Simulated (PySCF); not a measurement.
# C₄MnN₄ (-2): ligand-field states

Aim: compute the ligand-field states of C₄MnN₄ (-2).

Computed with PySCF 2.14.0 and routines of our own; the level stands in each step. Atoms count from 0.

## 1. The system as given

9 atoms, charge -2, states of the metal's open shell are computed; geometry from: model geometry, bond lengths from ionic radii.

## 2. Ligand-field states: state-averaged CASSCF in water

Job settings and geometry (Å):

```
{"job": {"kind": "lf", "basis": {"metal": "x2c-TZVPall", "ligand": "x2c-SVPall"}, "nevpt": true, "solvent": "water"}, "charge": -2, "metal": "Mn", "open_shell": "d5"}
Mn     0.000000     0.000000     0.000000
C      1.125833     1.125833     1.125833
N      1.798446     1.798446     1.798447
C     -1.125833    -1.125833     1.125833
N     -1.798446    -1.798446     1.798447
C     -1.125833     1.125833    -1.125833
N     -1.798446     1.798446    -1.798447
C      1.125833    -1.125833    -1.125833
N      1.798446    -1.798446    -1.798447
```

With the program's defaults for keys left out, this is: state-averaged CASSCF of the metal d shell, SC-NEVPT2 on the averaged canonical orbitals, state-interaction spin-orbit coupling.

Run with:

```bash
OMP_NUM_THREADS=1 python lf_run.py task.json out
```

This one command runs all jobs of the session in turn.

Log:

```text
basis functions 160, electrons 79, active (5e, 5o)
stage 1: DIIS on the effective Fock matrix, level shift 0.30
cycle   1  E = -1520.2866895840  dE = -1.520e+03  max|g| = 3.178e+00
cycle   2  E = -1524.7353766253  dE = -4.449e+00  max|g| = 1.434e+00
cycle   3  E = -1525.8764685673  dE = -1.141e+00  max|g| = 1.371e+00
cycle   4  E = -1526.5025022900  dE = -6.260e-01  max|g| = 1.274e-01
cycle   5  E = -1526.5496916873  dE = -4.719e-02  max|g| = 9.073e-02
cycle   6  E = -1526.5634449096  dE = -1.375e-02  max|g| = 4.053e-02
cycle   7  E = -1526.5656764946  dE = -2.232e-03  max|g| = 2.186e-02
cycle   8  E = -1526.5664985972  dE = -8.221e-04  max|g| = 1.852e-02
cycle   9  E = -1526.5669568606  dE = -4.583e-04  max|g| = 3.385e-03
cycle  10  E = -1526.5669938362  dE = -3.698e-05  max|g| = 1.765e-03
cycle  11  E = -1526.5670018358  dE = -8.000e-06  max|g| = 1.404e-03
...
cycle  32  E = -1526.5670111621  dE = -1.718e-09  max|g| = 6.123e-05
cycle  33  E = -1526.5670111636  dE = -1.511e-09  max|g| = 6.081e-05
cycle  34  E = -1526.5670111650  dE = -1.363e-09  max|g| = 5.660e-05
cycle  35  E = -1526.5670111659  dE = -9.672e-10  max|g| = 5.960e-05
cycle  36  E = -1526.5670111669  dE = -9.823e-10  max|g| = 6.415e-05
cycle  37  E = -1526.5670111681  dE = -1.196e-09  max|g| = 6.515e-05
cycle  38  E = -1526.5670111684  dE = -2.610e-10  max|g| = 6.609e-05
cycle  39  E = -1526.5670111700  dE = -1.664e-09  max|g| = 4.509e-05
cycle  40  E = -1526.5670111705  dE = -4.995e-10  max|g| = 3.326e-05
stage 2: quasi-Newton rotations from the point of smallest gradient
cycle  42  E = -1526.5670111713  dE = -7.315e-10  max|g| = 6.617e-06
converged average energy = -1526.5670111713

 mult deg   label        CASSCF/cm-1   NEVPT2/cm-1
   6   1   6A1                 0.0           0.0
   4   3   4T1             22673.8       17931.1
   4   3   4T2             25083.8       21462.2
   2   3   2T2             30909.6       23314.0
   4   1   4A1             26823.4       24173.2
   4   2   4E              27289.4       24382.0
   4   3   4T2             30652.9       25241.9
   2   1   2A2             33655.7       28189.5
   4   2   4E              34147.2       29300.6
   2   3   2T1             34876.1       29833.4
   2   2   2E              36407.8       31362.2
   2   3   2T2             36283.9       31423.9
   4   3   4T1             35302.9       32054.5
   2   3   2T2             40072.0       35003.8
   2   1   2A1             38236.7       35061.7
   2   2   2E              41930.3       36125.5
   2   3   2T1             43144.9       36207.5
   4   3   4T1             44605.1       38201.2
   2   3   2T2             44974.9       38712.7
   2   1   2A1             46429.6       38915.6
   4   1   4A2             46241.4       39340.2
   2   3   2T1             46700.0       41071.7
   2   3   2T2             49215.7       41719.2
   2   2   2E              48279.2       41783.3
   4   3   4T2             47642.5       42110.6
   2   1   2A2             46576.3       42183.8
   2   3   2T1             48239.5       42387.2
   2   2   2E              50985.8       45815.8
   2   3   2T2             51633.8       45960.8
   2   3   2T1             53114.4       46162.4
   2   3   2T1             51371.9       46963.9
   2   1   2A2             53622.5       46994.6
   2   1   2A1             56633.7       47422.0
   2   3   2T2             56287.4       52909.4
   2   2   2E              63282.3       53195.8
   2   3   2T2             65013.7       55552.7
   2   2   2E              70163.1       58869.2
   2   3   2T1             70299.5       59830.3
   2   3   2T2             71368.0       61532.1
   2   1   2A1             70969.8       61536.3
   2   3   2T1             85137.9       70153.1
   2   3   2T2             93201.4       77145.0
   2   2   2E              92673.8       77166.2

spin-orbit levels / cm-1
      0.00  x6  6A1 1.00
  17907.78  x2  4T1 1.00
  17913.19  x4  4T1 1.00
  17923.27  x2  4T1 0.99
  17940.89  x4  4T1 1.00
  21404.82  x2  4T2 1.00
  21405.80  x4  4T2 1.00
  21485.99  x4  4T2 0.99
  21547.98  x2  4T2 1.00
  23216.08  x4  2T2 0.98
  23587.95  x2  2T2 0.99
  24169.07  x4  4A1 1.00
  24376.06  x2  4E 1.00
  24376.82  x4  4E 0.99
  24378.07  x2  4E 0.99
  25026.90  x2  4T2 0.99
  25164.54  x4  4T2 0.99
  25361.72  x4  4T2 1.00
  25375.83  x2  4T2 0.99
```

Run time: 17 s. Hardware: 1 thread of Arm Neoverse V2, shared host; peak memory 0.38 GiB.

In short:

```
             quantity     value
spin-orbit constant ζ  275 cm⁻¹
```

Powder susceptibility:

```
T (K)  χT (cm³ K/mol)  μ(eff)
    2           4.386    5.92
    5           4.386    5.92
   10           4.386    5.92
   20           4.386    5.92
   30           4.386    5.92
   50           4.386    5.92
   75           4.386    5.92
  100           4.386    5.92
  150           4.386    5.92
  200           4.386    5.92
  250           4.386    5.92
  300           4.386    5.92
```

Orbitals, density, ELF and potential are computed afterwards from the orbital file.

The spin density lies nearest to Mn0 90 %.

## 3. Ligand-field states: state-averaged CASSCF (bond length × 0.92) in water

Job settings and geometry (Å):

```
{"job": {"kind": "lf", "basis": {"metal": "x2c-TZVPall", "ligand": "x2c-SVPall"}, "nevpt": true, "solvent": "water", "reuse": true}, "charge": -2, "metal": "Mn", "open_shell": "d5"}
Mn     0.000000     0.000000     0.000000
C      1.035766     1.035766     1.035767
N      1.708379     1.708379     1.708380
C     -1.035766    -1.035766     1.035767
N     -1.708379    -1.708379     1.708380
C     -1.035766     1.035766    -1.035767
N     -1.708379     1.708379    -1.708380
C      1.035766    -1.035766    -1.035767
N      1.708379    -1.708379    -1.708380
```

With the program's defaults for keys left out, this is: state-averaged CASSCF of the metal d shell, SC-NEVPT2 on the averaged canonical orbitals, state-interaction spin-orbit coupling.

Log:

```text
basis functions 160, electrons 79, active (5e, 5o)
start from the orbitals of the previous structure
stage 1: DIIS on the effective Fock matrix, level shift 0.30
cycle   1  E = -1514.6334486793  dE = -1.515e+03  max|g| = 1.118e+01
cycle   2  E = -1524.2732036044  dE = -9.640e+00  max|g| = 1.113e+00
cycle   3  E = -1524.7586842814  dE = -4.855e-01  max|g| = 1.617e+00
cycle   4  E = -1526.3135756172  dE = -1.555e+00  max|g| = 2.384e-01
cycle   5  E = -1526.4040010872  dE = -9.043e-02  max|g| = 1.387e-01
cycle   6  E = -1526.4310453542  dE = -2.704e-02  max|g| = 5.349e-02
cycle   7  E = -1526.4375381241  dE = -6.493e-03  max|g| = 2.038e-02
cycle   8  E = -1526.4387061688  dE = -1.168e-03  max|g| = 9.262e-03
cycle   9  E = -1526.4391938319  dE = -4.877e-04  max|g| = 5.261e-03
cycle  10  E = -1526.4393801235  dE = -1.863e-04  max|g| = 2.672e-03
cycle  11  E = -1526.4394192342  dE = -3.911e-05  max|g| = 1.383e-03
cycle  12  E = -1526.4394292145  dE = -9.980e-06  max|g| = 8.958e-04
cycle  13  E = -1526.4394319445  dE = -2.730e-06  max|g| = 6.222e-04
cycle  14  E = -1526.4394325904  dE = -6.458e-07  max|g| = 4.562e-04
cycle  15  E = -1526.4394328359  dE = -2.455e-07  max|g| = 2.576e-04
cycle  16  E = -1526.4394329258  dE = -8.994e-08  max|g| = 1.433e-04
cycle  17  E = -1526.4394329487  dE = -2.293e-08  max|g| = 1.140e-04
cycle  18  E = -1526.4394329622  dE = -1.341e-08  max|g| = 6.707e-05
cycle  19  E = -1526.4394329647  dE = -2.551e-09  max|g| = 5.374e-05
cycle  20  E = -1526.4394329661  dE = -1.345e-09  max|g| = 4.554e-05
cycle  21  E = -1526.4394329670  dE = -9.984e-10  max|g| = 3.686e-05
cycle  22  E = -1526.4394329677  dE = -6.078e-10  max|g| = 2.945e-05
cycle  23  E = -1526.4394329681  dE = -4.140e-10  max|g| = 2.208e-05
cycle  24  E = -1526.4394329683  dE = -2.196e-10  max|g| = 1.777e-05
cycle  25  E = -1526.4394329684  dE = -1.194e-10  max|g| = 1.624e-05
cycle  26  E = -1526.4394329685  dE = -8.572e-11  max|g| = 1.448e-05
cycle  27  E = -1526.4394329686  dE = -6.594e-11  max|g| = 1.265e-05
cycle  28  E = -1526.4394329686  dE = -3.297e-11  max|g| = 1.164e-05
cycle  29  E = -1526.4394329686  dE = -1.933e-11  max|g| = 1.098e-05
cycle  30  E = -1526.4394329686  dE = -1.842e-11  max|g| = 1.027e-05
cycle  31  E = -1526.4394329686  dE = -1.705e-11  max|g| = 9.615e-06
converged average energy = -1526.4394329686

 mult deg   label        CASSCF/cm-1   NEVPT2/cm-1
   6   1   6A1                 0.0           0.0
   2   3   2T2             23077.7       10916.6
   4   3   4T1             17994.8       11527.4
   4   3   4T2             20869.0       15376.7
   2   1   2A2             26939.5       19451.0
   4   3   4T2             25537.9       19936.9
   4   2   4E              24838.7       21463.3
   4   1   4A1             24348.7       21472.2
   2   3   2T1             29009.5       21787.4
   2   2   2E              30094.4       22372.4
   2   3   2T2             31076.3       23695.3
   4   2   4E              31444.3       26144.0
   2   3   2T1             37476.6       28210.6
   4   3   4T1             33894.0       29412.7
   2   1   2A1             39103.3       29676.8
   2   3   2T2             35209.1       29874.6
   2   1   2A1             34318.9       30055.4
   2   2   2E              37781.3       31706.4
   2   3   2T2             39812.9       31816.7
   2   3   2T2             42768.2       33850.4
   4   1   4A2             42800.2       35309.4
   4   3   4T1             40787.7       35412.4
   2   2   2E              44071.7       35877.3
   2   3   2T1             42398.2       36303.1
   2   3   2T1             43223.7       36476.4
   2   1   2A2             44054.7       39133.2
   4   3   4T2             45599.3       40404.2
   2   3   2T1             48680.0       40818.0
   2   1   2A1             51056.5       41548.2
   2   2   2E              48014.6       41828.4
   2   1   2A2             49540.5       43266.9
   2   3   2T2             49102.2       43440.0
   2   3   2T1             49577.6       45813.6
   2   2   2E              56378.2       45976.9
   2   3   2T2             59579.3       50283.7
   2   2   2E              63305.0       50968.5
   2   3   2T2             56803.9       52212.3
   2   3   2T1             63582.1       52820.9
   2   1   2A1             64974.0       55925.0
   2   3   2T2             65980.2       56172.9
   2   3   2T1             75629.4       60320.0
   2   2   2E              83344.7       67806.3
   2   3   2T2             84629.4       68519.7

spin-orbit levels / cm-1
      0.00  x2  6A1 1.00
      0.01  x4  6A1 1.00
  10709.69  x2  2T2 0.89 4T1 0.11
  10709.70  x2  2T2 0.89 4T1 0.11
  10872.53  x2  2T2 0.73 4T1 0.26
  11520.02  x2  4T1 1.00
  11530.44  x4  4T1 1.00
  11651.69  x4  4T1 0.89 2T2 0.11
  11795.32  x2  4T1 0.73 2T2 0.26
  15314.71  x2  4T2 1.00
  15314.72  x2  4T2 1.00
  15315.04  x2  4T2 1.00
  15433.96  x4  4T2 1.00
  15486.28  x2  4T2 1.00
  19327.94  x2  2A2 0.73 4T2 0.27
  19862.20  x4  4T2 1.00
  19891.84  x2  4T2 0.73 2A2 0.27
  20055.93  x4  4T2 0.99
  20064.46  x2  4T2 1.00
  21342.23  x4  4A1 0.54 4E 0.26 2T1 0.20
  21362.56  x2  4E 0.74 2T1 0.26
  21443.35  x2  4E 0.99
  21467.79  x4  4E 0.69 4A1 0.31
```

Run time: 12 s. Hardware: 1 thread of Arm Neoverse V2, shared host; peak memory 0.41 GiB.

Warnings kept with the result: strongly covalent, metal-shell active space is small for this complex.

In short:

```
             quantity     value
spin-orbit constant ζ  244 cm⁻¹
```

Powder susceptibility:

```
T (K)  χT (cm³ K/mol)  μ(eff)
    2           4.384    5.92
   20           4.384    5.92
  100           4.384    5.92
  300           4.384    5.92
```

## 4. Ligand-field states: state-averaged CASSCF (bond length × 0.96) in water

Job settings and geometry (Å):

```
{"job": {"kind": "lf", "basis": {"metal": "x2c-TZVPall", "ligand": "x2c-SVPall"}, "nevpt": true, "solvent": "water", "reuse": true}, "charge": -2, "metal": "Mn", "open_shell": "d5"}
Mn     0.000000     0.000000     0.000000
C      1.080800     1.080800     1.080800
N      1.753413     1.753413     1.753413
C     -1.080800    -1.080800     1.080800
N     -1.753413    -1.753413     1.753413
C     -1.080800     1.080800    -1.080800
N     -1.753413     1.753413    -1.753413
C      1.080800    -1.080800    -1.080800
N      1.753413    -1.753413    -1.753413
```

With the program's defaults for keys left out, this is: state-averaged CASSCF of the metal d shell, SC-NEVPT2 on the averaged canonical orbitals, state-interaction spin-orbit coupling.

Log:

```text
basis functions 160, electrons 79, active (5e, 5o)
start from the orbitals of the previous structure
stage 1: DIIS on the effective Fock matrix, level shift 0.30
cycle   1  E = -1521.3085079464  dE = -1.521e+03  max|g| = 1.019e+01
cycle   2  E = -1526.1816601280  dE = -4.873e+00  max|g| = 7.000e-01
cycle   3  E = -1526.3340021771  dE = -1.523e-01  max|g| = 4.579e-01
cycle   4  E = -1526.4979119445  dE = -1.639e-01  max|g| = 7.147e-02
cycle   5  E = -1526.5060306695  dE = -8.119e-03  max|g| = 7.482e-02
cycle   6  E = -1526.5115525656  dE = -5.522e-03  max|g| = 3.942e-02
cycle   7  E = -1526.5139109777  dE = -2.358e-03  max|g| = 2.411e-02
cycle   8  E = -1526.5145940839  dE = -6.831e-04  max|g| = 1.037e-02
cycle   9  E = -1526.5147036065  dE = -1.095e-04  max|g| = 8.109e-03
cycle  10  E = -1526.5147481637  dE = -4.456e-05  max|g| = 6.024e-03
cycle  11  E = -1526.5147745470  dE = -2.638e-05  max|g| = 4.912e-03
cycle  12  E = -1526.5147928065  dE = -1.826e-05  max|g| = 3.302e-03
cycle  13  E = -1526.5147965050  dE = -3.699e-06  max|g| = 2.886e-03
cycle  14  E = -1526.5147995873  dE = -3.082e-06  max|g| = 2.470e-03
cycle  15  E = -1526.5148018542  dE = -2.267e-06  max|g| = 2.021e-03
cycle  16  E = -1526.5148025963  dE = -7.421e-07  max|g| = 1.872e-03
cycle  17  E = -1526.5148033810  dE = -7.847e-07  max|g| = 1.697e-03
cycle  18  E = -1526.5148038070  dE = -4.260e-07  max|g| = 1.589e-03
cycle  19  E = -1526.5148041020  dE = -2.950e-07  max|g| = 1.522e-03
cycle  20  E = -1526.5148043985  dE = -2.965e-07  max|g| = 1.431e-03
cycle  21  E = -1526.5148047211  dE = -3.227e-07  max|g| = 1.339e-03
cycle  22  E = -1526.5148049572  dE = -2.361e-07  max|g| = 1.069e-03
cycle  23  E = -1526.5148049738  dE = -1.654e-08  max|g| = 1.208e-03
cycle  24  E = -1526.5148049843  dE = -1.052e-08  max|g| = 1.197e-03
cycle  25  E = -1526.5148051428  dE = -1.585e-07  max|g| = 1.091e-03
cycle  26  E = -1526.5148051394  dE =  3.358e-09  max|g| = 1.059e-03
stage 2: quasi-Newton rotations from the point of smallest gradient
cycle  28  E = -1526.5148059907  dE = -8.513e-07  max|g| = 7.975e-04
cycle  29  E = -1526.5148065922  dE = -6.015e-07  max|g| = 3.122e-04
cycle  30  E = -1526.5148066481  dE = -5.587e-08  max|g| = 3.187e-05
cycle  31  E = -1526.5148066503  dE = -2.291e-09  max|g| = 1.367e-05
cycle  32  E = -1526.5148066508  dE = -4.102e-10  max|g| = 3.876e-06
converged average energy = -1526.5148066508

 mult deg   label        CASSCF/cm-1   NEVPT2/cm-1
   6   1   6A1                 0.0           0.0
   4   3   4T1             20565.4       15166.3
   2   3   2T2             27329.1       18049.6
   4   3   4T2             23271.0       19000.1
   4   3   4T2             28367.3       22790.3
   4   1   4A1             25724.9       22989.1
   4   2   4E              26230.5       23132.8
   2   1   2A2             30665.9       24387.0
   2   3   2T1             32275.6       26380.0
   2   2   2E              33699.6       27521.1
   4   2   4E              32956.9       27920.6
   2   3   2T2             34001.9       28174.5
   4   3   4T1             34874.5       31330.1
   2   3   2T2             37936.9       32807.3
   2   3   2T1             40670.7       32841.0
   2   1   2A1             36559.3       33060.6
   2   2   2E              40037.1       34240.8
   2   1   2A1             43282.6       34885.8
   2   3   2T2             42730.7       35911.6
   4   3   4T1             42719.2       36560.5
   4   1   4A2             44734.7       37563.6
   2   3   2T2             46394.3       37968.2
   2   3   2T1             44801.7       38998.3
   2   2   2E              46515.2       39383.0
   2   3   2T1             46104.2       39780.1
   2   1   2A2             45461.0       41022.7
   4   3   4T2             46686.0       41325.6
   2   3   2T1             51189.9       44071.6
   2   2   2E              49668.4       44271.1
   2   1   2A1             54073.3       44732.6
   2   3   2T2             50468.5       45129.7
   2   1   2A2             51791.0       45228.6
   2   3   2T1             50495.0       46357.7
   2   2   2E              60213.1       49865.3
   2   3   2T2             62544.4       52915.0
   2   3   2T2             56586.3       53118.1
   2   2   2E              67102.9       55290.2
   2   3   2T1             67285.3       56652.9
   2   1   2A1             68260.4       58988.9
   2   3   2T2             68888.9       59122.5
   2   3   2T1             80934.2       65678.6
   2   2   2E              88509.8       72899.3
   2   3   2T2             89308.5       73057.5

spin-orbit levels / cm-1
      0.00  x6  6A1 1.00
  15134.64  x2  4T1 0.98
  15142.55  x4  4T1 0.99
  15148.65  x2  4T1 1.00
  15171.57  x4  4T1 1.00
  17936.09  x4  2T2 0.96
  18323.34  x2  2T2 0.97
  18937.91  x2  4T2 1.00
  18938.42  x4  4T2 1.00
  19075.27  x4  4T2 0.97
  19113.03  x2  4T2 0.98
  22553.98  x2  4T2 0.98
  22705.33  x4  4T2 0.99
  22908.42  x2  4T2 0.93 4E 0.07
  22912.97  x4  4T2 0.98
  22980.42  x4  4A1 0.98
  23126.93  x2  4E 0.99
  23136.73  x4  4E 0.97
  23145.60  x2  4E 0.93 4T2 0.07
```

Run time: 12 s. Hardware: 1 thread of Arm Neoverse V2, shared host; peak memory 0.41 GiB.

From this job:

```
             quantity     value
spin-orbit constant ζ  262 cm⁻¹
```

Powder susceptibility:

```
T (K)  χT (cm³ K/mol)  μ(eff)
    2           4.385    5.92
   20           4.385    5.92
  100           4.385    5.92
  300           4.385    5.92
```

[end of part 1 of 2]
